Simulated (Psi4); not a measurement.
# GaNH3 (SMILES [NH2][GaH]) at UTPSSh/def2-TZVP

Aim: the vertical ionisation energy of GaNH3 at UTPSSh/def2-TZVP, from 2 runs. 

The calculation is run with Psi4 1.11.

## Step 1: The molecule

GaNH3 has 5 atoms, charge 0, and is taken as a doublet. SMILES: `[NH2][GaH]`. The shape is that of a PBE0-D4/def2-TZVP optimisation. This is one conformer, not always the lowest.

Bond lengths: N1–Ga2 1.825 Å, N1–H3 1.008 Å, N1–H4 1.006 Å, Ga2–H5 1.594 Å. Angles: N1–Ga2–H5 116.9°, Ga2–N1–H3 123.8°, Ga2–N1–H4 124.3°, H3–N1–H4 111.9°.

## Step 2: Energy and forces at UTPSSh/def2-TZVP

File input.json:

```json
{
  "schema_name": "qcschema_input",
  "schema_version": 1,
  "molecule": {
    "schema_name": "qcschema_molecule",
    "schema_version": 2,
    "symbols": ["N", "Ga", "H", "H", "H"],
    "geometry": [-0.40043297, -1.29257267, 0.12226528, 1.54107165, 1.47946658, 0.78801579, -1.78919269, -1.32526493, -1.1812678, -0.21769645, -2.96554721, 1.0053343, 0.96035882, 3.96445644, -0.81277121],
    "molecular_charge": 0,
    "molecular_multiplicity": 2,
    "fix_symmetry": "c1"
  },
  "driver": "gradient",
  "model": {
    "method": "tpssh",
    "basis": "def2-TZVP"
  },
  "keywords": {
    "reference": "uks",
    "puream": true,
    "e_convergence": 1e-09,
    "d_convergence": 1e-08,
    "scf_type": "pk",
    "dft_radial_points": 99,
    "dft_spherical_points": 590,
    "maxiter": 100,
    "scf_properties": ["MULLIKEN_CHARGES", "DIPOLE", "QUADRUPOLE"]
  }
}
```

Launch:

```
$ psi4 --qcschema input.json -n 1 --memory 2200MB
```

stdout:

```text
Psi4 1.11 release

gradient() will perform analytic gradient computation.

   => Loading Basis Set <=

    Name: DEF2-TZVP
    Role: ORBITAL
    Keyword: BASIS

         ---------------------------------------------------------
                                   SCF
                              UKS Reference
                        1 Threads,   2098 MiB Core
         ---------------------------------------------------------

  ==> Geometry <==

    Molecular point group: c1
    Full point group: C1

    Geometry (in Bohr), charge = 0, multiplicity = 2:

       Center              X                  Y                   Z               Mass
    ------------   -----------------  -----------------  -----------------  -----------------
         N           -1.558720075679    -2.264557767917    -0.517975903059    14.003074004430
         GA           0.382784544321     0.507481482083     0.147774606941    68.925573500000
         H           -2.947479795679    -2.297250027917    -1.821508983059     1.007825032230
         H           -1.375983555679    -3.937532307917     0.365093116941     1.007825032230
         H           -0.197928285679     2.992471342083    -1.453012393059     1.007825032230

  Running in c1 symmetry.

  Rotational constants: A =      5.00857  B =      0.34756  C =      0.32501 [cm^-1]
  Rotational constants: A = 150153.08490  B =  10419.73454  C =   9743.58768 [MHz]
  Nuclear repulsion =   95.419926978700360

  Charge       = 0
  Multiplicity = 2
  Electrons    = 41
  Nalpha       = 21
  Nbeta        = 20

  ==> Algorithm <==

  SCF Algorithm Type is PK.
  DIIS enabled.
  MOM disabled.
  Fractional occupation disabled.
  Guess Type is SAD.
  Energy threshold   = 1.00e-09
  Density threshold  = 1.00e-08
  Integral threshold = 1.00e-12

  ==> Primary Basis <==

  Basis Set: DEF2-TZVP
    Blend: DEF2-TZVP
    Number of shells: 39
    Number of basis functions: 97
    Number of Cartesian functions: 109
    Spherical Harmonics?: true
    Max angular momentum: 3

  ==> DFT Potential <==

   => LibXC <=

    Version 7.1.2

   => Composite Functional: TPSSH <=

    TPSSh Hyb-GGA Exchange-Correlation Functional

    Deriv               =              1
    GGA                 =           TRUE
    Meta                =           TRUE

    Exchange Hybrid     =           TRUE
    MP2 Hybrid          =          FALSE

   => Exchange Functionals <=

    0.9000   Tao, Perdew, Staroverov & Scuseria

   => Exact (HF) Exchange <=

    0.1000               HF

   => Correlation Functionals <=

    1.0000   Tao, Perdew, Staroverov & Scuseria

   => LibXC Density Thresholds  <==

    XC_HYB_MGGA_XC_TPSSH:  1.00E-15

   => Molecular Quadrature <=

    Radial Scheme          =       TREUTLER
    Pruning Scheme         =           NONE
    Nuclear Scheme         =       TREUTLER

    Blocking Scheme        =         OCTREE
    BS radius alpha        =              1
    Pruning alpha          =              1
    Radial Points          =             99
    Spherical Points       =            590
    Total Points           =         279239
    Total Blocks           =           2064
    Max Points             =            256
    Max Functions          =             96
    Weights Tolerance      =       1.00E-15

  ==> Integral Setup <==

  Using in-core PK algorithm.
   Calculation information:
      Number of atoms:                   5
      Number of AO shells:              39
      Number of primitives:             76
      Number of atomic orbitals:       109
      Number of basis functions:        97

      Integral cutoff                 1.00e-12
      Number of threads:                 1

  Performing in-core PK
  Using 22595762 doubles for integral storage.
  We computed 290487 shell quartets total.
  Whereas there are 304590 unique shell quartets.

  ==> DiskJK: Disk-Based J/K Matrices <==

    J tasked:                  Yes
    K tasked:                  Yes
    wK tasked:                  No
    Memory [MiB]:              675
    Schwarz Cutoff:          1E-12

  Cached 50.0% of DFT collocation blocks in 0.800 [GiB].

  Minimum eigenvalue in the overlap matrix is 4.5047192700E-03.
  Reciprocal condition number of the overlap matrix is 7.4044021170E-04.
    Using symmetric orthogonalization.

  ==> Pre-Iterations <==

  SCF Guess: Superposition of Atomic Densities via on-the-fly atomic UHF (no occupation information).

   -------------------------
    Irrep   Nso     Nmo
   -------------------------
     A         97      97
   -------------------------
    Total      97      97
   -------------------------

  ==> Iterations <==

                        Total Energy        Delta E     RMS |[F,P]|

   @UKS iter SAD: -1977.98037268476196   -1.97798e+03   0.00000e+00
   @UKS iter   1: -1979.24672041771350   -1.26635e+00   3.44396e-02 ADIIS/DIIS
   @UKS iter   2: -1928.44768641478413    5.07990e+01   1.07164e-01 ADIIS
   @UKS iter   3: -1978.44090228885739   -4.99932e+01   4.31405e-02 ADIIS/DIIS
   @UKS iter   4: -1981.30069637709971   -2.85979e+00   4.15214e-03 ADIIS/DIIS
   @UKS iter   5: -1981.16379981233786    1.36897e-01   6.76007e-03 ADIIS/DIIS
   @UKS iter   6: -1981.38543340957062   -2.21634e-01   1.53945e-04 ADIIS/DIIS
   @UKS iter   7: -1981.38556860412655   -1.35195e-04   7.38790e-05 DIIS
   @UKS iter   8: -1981.38559872919654   -3.01251e-05   1.54261e-05 DIIS
   @UKS iter   9: -1981.38560066144419   -1.93225e-06   4.76137e-06 DIIS
   @UKS iter  10: -1981.38560085281028   -1.91366e-07   1.55032e-06 DIIS
   @UKS iter  11: -1981.38560088308100   -3.02707e-08   4.61810e-07 DIIS
   @UKS iter  12: -1981.38560088556324   -2.48224e-09   1.64898e-07 DIIS
   @UKS iter  13: -1981.38560088582267   -2.59433e-10   2.73347e-08 DIIS
   @UKS iter  14: -1981.38560088582858   -5.91172e-12   9.52318e-09 DIIS
  Energy and wave function converged.

  ==> Post-Iterations <==

   Electrons on quadrature grid:
      Nalpha   =   20.9999999933 ; deviation = -6.693e-09
      Nbeta    =   20.0000000105 ; deviation = 1.050e-08
      Ntotal   =   41.0000000038 ; deviation = 3.804e-09

   @Spin Contamination Metric:   4.093480926E-03
   @S^2 Expected:                7.500000000E-01
   @S^2 Observed:                7.540934809E-01
   @S   Expected:                5.000000000E-01
   @S   Observed:                5.000000000E-01

    Orbital Energies [Eh]
    ---------------------

    Alpha Occupied:

       1A   -372.277054     2A    -45.713800     3A    -40.438727
       4A    -40.436784     5A    -40.434909     6A    -14.227591
       7A     -5.419853     8A     -3.703070     9A     -3.697440
      10A     -3.693004    11A     -0.821925    12A     -0.768168
      13A     -0.766826    14A     -0.763767    15A     -0.762036
      16A     -0.750351    17A     -0.461195    18A     -0.436191
      19A     -0.326823    20A     -0.243384    21A     -0.188164

    Alpha Virtual:

      22A     -0.047173    23A      0.016520    24A      0.070259
      25A      0.095179    26A      0.099732    27A      0.170926
      28A      0.171937    29A      0.186320    30A      0.216632
      31A      0.236581    32A      0.237105    33A      0.243647
      34A      0.294288    35A      0.369428    36A      0.393267
      37A      0.412134    38A      0.445227    39A      0.469813
      40A      0.502974    41A      0.567877    42A      0.585541
      43A      0.783579    44A      0.794030    45A      0.805525
      46A      0.807080    47A      0.890906    48A      0.895010
      49A      0.906308    50A      0.955132    51A      0.967273
      52A      1.033692    53A      1.075732    54A      1.109107
      55A      1.235739    56A      1.310353    57A      1.399387
      58A      1.470013    59A      1.476222    60A      1.722004
      61A      1.829623    62A      1.857364    63A      1.895274
      64A      1.939879    65A      2.034161    66A      2.152207
      67A      2.180326    68A      2.226866    69A      2.273673
      70A      2.283109    71A      2.344154    72A      2.356014
      73A      2.397200    74A      2.422849    75A      2.553498
      76A      2.614187    77A      2.703413    78A      2.878151
      79A      3.144492    80A      3.172232    81A      3.247282
      82A      3.398559    83A      3.814778    84A      4.040287
      85A      4.219408    86A      4.310457    87A      4.325983
      88A      4.490926    89A      4.622295    90A      4.759831
      91A      4.803936    92A      4.911264    93A      5.052777
      94A      5.326960    95A      5.411429    96A      5.816602
      97A     31.816847

    Beta Occupied:

       1A   -372.276035     2A    -45.713638     3A    -40.438691
       4A    -40.435865     5A    -40.434503     6A    -14.226566
       7A     -5.418540     8A     -3.701794     9A     -3.694988
      10A     -3.692754    11A     -0.819801    12A     -0.764562
      13A     -0.762800    14A     -0.762172    15A     -0.758315
      16A     -0.747636    17A     -0.458951    18A     -0.419517
      19A     -0.306707    20A     -0.242947

    Beta Virtual:

      21A     -0.104988    22A     -0.027589    23A      0.023088
      24A      0.086108    25A      0.100695    26A      0.109393
      27A      0.179310    28A      0.186346    29A      0.193875
      30A      0.239324    31A      0.247745    32A      0.254280
      33A      0.254560    34A      0.305284    35A      0.380649
      36A      0.403582    37A      0.413437    38A      0.456009
      39A      0.476295    40A      0.509605    41A      0.574826
      42A      0.591708    43A      0.793051    44A      0.815049
      45A      0.821517    46A      0.825830    47A      0.912538
      48A      0.924666    49A      0.941936    50A      0.977253
      51A      0.986361    52A      1.058023    53A      1.086725
      54A      1.125965    55A      1.248580    56A      1.324206
      57A      1.406168    58A      1.473977    59A      1.482998
      60A      1.724237    61A      1.856701    62A      1.867398
      63A      1.913000    64A      1.942099    65A      2.038985
      66A      2.165040    67A      2.182776    68A      2.234975
      69A      2.282700    70A      2.291447    71A      2.349675
      72A      2.376634    73A      2.399943    74A      2.428763
      75A      2.562565    76A      2.620214    77A      2.728802
      78A      2.887713    79A      3.150313    80A      3.177845
      81A      3.254245    82A      3.407020    83A      3.821903
      84A      4.043273    85A      4.221973    86A      4.311839
      87A      4.327481    88A      4.493926    89A      4.624293
      90A      4.761209    91A      4.806549    92A      4.915260
      93A      5.057327    94A      5.332519    95A      5.413325
      96A      5.819037    97A     31.818211

    Final Occupation by Irrep:
              A
    DOCC [    20 ]
    SOCC [     1 ]
    NA   [    21 ]
    NB   [    20 ]

  @UKS Final Energy: -1981.38560088582858

   => Energetics <=

    Nuclear Repulsion Energy =             95.4199269787003601
    One-Electron Energy =               -2950.3632141655102714
    Two-Electron Energy =                 948.5118311643291236
    DFT Exchange-Correlation Energy =     -74.9541448633476080
    Empirical Dispersion Energy =           0.0000000000000000
    VV10 Nonlocal Energy =                  0.0000000000000000
    Total Energy =                      -1981.3856008858283531

  UHF NO Occupations:
  HONO-2 :   19  A 1.9992740
  HONO-1 :   20  A 1.9989513
  HONO-0 :   21  A 1.0000000
  LUNO+0 :   22  A 0.0010487
  LUNO+1 :   23  A 0.0007260
  LUNO+2 :   24  A 0.0001454
  LUNO+3 :   25  A 0.0000570

Computation Completed

Properties will be evaluated at   0.000000,   0.000000,   0.000000 [a0]

Properties computed using the SCF density matrix

 Multipole Moments:

 ------------------------------------------------------------------------------------
     Multipole            Electronic (a.u.)      Nuclear  (a.u.)        Total (a.u.)
 ------------------------------------------------------------------------------------

 L = 1.  Multiply by 2.5417464519 to convert [e a0] to [Debye]
 Dipole X            :          3.3818313           -3.5661113           -0.1842800
 Dipole Y            :          2.9855810           -3.3622894           -0.3767084
 Dipole Z            :          1.9389274           -1.9542468           -0.0153193
 Magnitude           :                                                    0.4196463

 L = 2.  Multiply by 1.3450342976 to convert [e a0^2] to [Debye ang]
 Quadrupole XX       :        -49.3548656           32.1696456          -17.1852199
 Quadrupole XY       :        -41.6964116           42.3274027            0.6309911
 Quadrupole XZ       :        -12.2693761           12.5592880            0.2899119
 Quadrupole YY       :        -90.7665859           73.6176174          -17.1489685
 Quadrupole YZ       :         -8.6025695            8.9344813            0.3319119
 Quadrupole ZZ       :        -25.7522842            8.1174836          -17.6348006
 Traceless XX        :          5.9363797           -5.7986032            0.1377764
 Traceless YY        :        -35.4753407           35.6493685            0.1740278
 Traceless ZZ        :         29.5389610          -29.8507653           -0.3118043

 ------------------------------------------------------------------------------------
  Mulliken Charges: (a.u.)
   Center  Symbol    Alpha    Beta     Spin     Total
       1     N     3.81900  3.81158  0.00742 -0.63058
       2    GA    15.78417 14.99050  0.79367  0.22532
       3     H     0.39068  0.36849  0.02219  0.24083
       4     H     0.37526  0.37963 -0.00438  0.24511
       5     H     0.63089  0.44980  0.18110 -0.08069

   Total alpha = 21.00000, Total beta = 20.00000, Total charge =  0.00000

	total time  =         69 seconds =       1.15 minutes

         ------------------------------------------------------------
                                   SCF GRAD
         ------------------------------------------------------------

  ==> Geometry <==

    Molecular point group: c1
    Full point group: C1

    Geometry (in Bohr), charge = 0, multiplicity = 2:

       Center              X                  Y                   Z               Mass
    ------------   -----------------  -----------------  -----------------  -----------------
         N           -1.558720075679    -2.264557767917    -0.517975903059    14.003074004430
         GA           0.382784544321     0.507481482083     0.147774606941    68.925573500000
         H           -2.947479795679    -2.297250027917    -1.821508983059     1.007825032230
         H           -1.375983555679    -3.937532307917     0.365093116941     1.007825032230
         H           -0.197928285679     2.992471342083    -1.453012393059     1.007825032230

  Nuclear repulsion =   95.419926978700360

  ==> Basis Set <==

  Basis Set: DEF2-TZVP
    Blend: DEF2-TZVP
    Number of shells: 39
    Number of basis functions: 97
    Number of Cartesian functions: 109
    Spherical Harmonics?: true
    Max angular momentum: 3

  ==> DirectJKGrad: Integral-Direct SCF Gradients <==

    Gradient:                    1
    J tasked:                  Yes
    K tasked:                  Yes
    wK tasked:                  No
    Integrals threads:           1
    Schwarz Cutoff:          1E-12

  ==> DFT Potential <==

   => LibXC <=

    Version 7.1.2

   => Composite Functional: TPSSH <=

    TPSSh Hyb-GGA Exchange-Correlation Functional

    Deriv               =              1
    GGA                 =           TRUE
    Meta                =           TRUE

    Exchange Hybrid     =           TRUE
    MP2 Hybrid          =          FALSE

   => Exchange Functionals <=

    0.9000   Tao, Perdew, Staroverov & Scuseria

   => Exact (HF) Exchange <=

    0.1000               HF

   => Correlation Functionals <=

    1.0000   Tao, Perdew, Staroverov & Scuseria

   => LibXC Density Thresholds  <==

    XC_HYB_MGGA_XC_TPSSH:  1.00E-15

   => Molecular Quadrature <=

    Radial Scheme          =       TREUTLER
    Pruning Scheme         =           NONE
    Nuclear Scheme         =       TREUTLER

    Blocking Scheme        =         OCTREE
    BS radius alpha        =              1
    Pruning alpha          =              1
    Radial Points          =             99
    Spherical Points       =            590
    Total Points           =         279239
    Total Blocks           =           2064
    Max Points             =            256
    Max Functions          =             96
    Weights Tolerance      =       1.00E-15

  -Total Gradient:
     Atom            X                  Y                   Z
    ------   -----------------  -----------------  -----------------
       1       -0.000017250919    -0.000338006362     0.000122269986
       2       -0.002100732857    -0.002729522078    -0.000852240260
       3        0.002052962667     0.000466560873     0.001741131269
       4       -0.000048461356     0.002376153224    -0.001037879570
       5        0.000115874728     0.000226939041     0.000028069881

	total time  =         14 seconds =       0.23 minutes

    Psi4 run time: 0:01:23.28
```

The result, in JSON:

```text
{
 "driver": "gradient",
 "model": {
  "method": "tpssh",
  "basis": "def2-TZVP"
 },
 "success": true,
 "return_result": [-1.725091943388657e-05, -0.0003380063619041196, 0.0001222699862214946, -0.002100732857093668, -0.0027295220775937004, -0.0008522402601710138, 0.002052962666996755, 0.0004665608733600531, 0.0017411312694544656, -4.84613561380666e-05, 0.002376153223534322, -0.0010378795702129795, 0.00011587472825112105, 0.0002269390414089134, 2.8069880767311872e-05],
 "properties": {
  "calcinfo_nbasis": 97,
  "calcinfo_nmo": 97,
  "calcinfo_nalpha": 21,
  "calcinfo_nbeta": 20,
  "calcinfo_natom": 5,
  "nuclear_repulsion_energy": 95.41992697870036,
  "return_energy": -1981.3856008858286,
  "return_gradient": [-1.725091943388657e-05, -0.0003380063619041196, 0.0001222699862214946, -0.002100732857093668, -0.0027295220775937004, -0.0008522402601710138, 0.002052962666996755, 0.0004665608733600531, 0.0017411312694544656, -4.84613561380666e-05, 0.002376153223534322, -0.0010378795702129795, 0.00011587472825112105, 0.0002269390414089134, 2.8069880767311872e-05],
  "scf_one_electron_energy": -2950.3632141655103,
  "scf_two_electron_energy": 948.5118311643291,
  "scf_xc_energy": -74.95414486334761,
  "scf_dipole_moment": [-0.18428002843430846, -0.3767084296596668, -0.015319333999570306],
  "scf_total_energy": -1981.3856008858286,
  "scf_total_gradient": [-1.725091943388657e-05, -0.0003380063619041196, 0.0001222699862214946, -0.002100732857093668, -0.0027295220775937004, -0.0008522402601710138, 0.002052962666996755, 0.0004665608733600531, 0.0017411312694544656, -4.84613561380666e-05, 0.002376153223534322, -0.0010378795702129795, 0.00011587472825112105, 0.0002269390414089134, 2.8069880767311872e-05],
  "scf_iterations": 14
 }
}
```

Run time: 85 s. Hardware: 1 thread of Intel Xeon Platinum 8259CL at 2.50GHz (Skylake/Cascade Lake), shared host; peak memory 1.2 GiB.

[end of part 1 of 2]
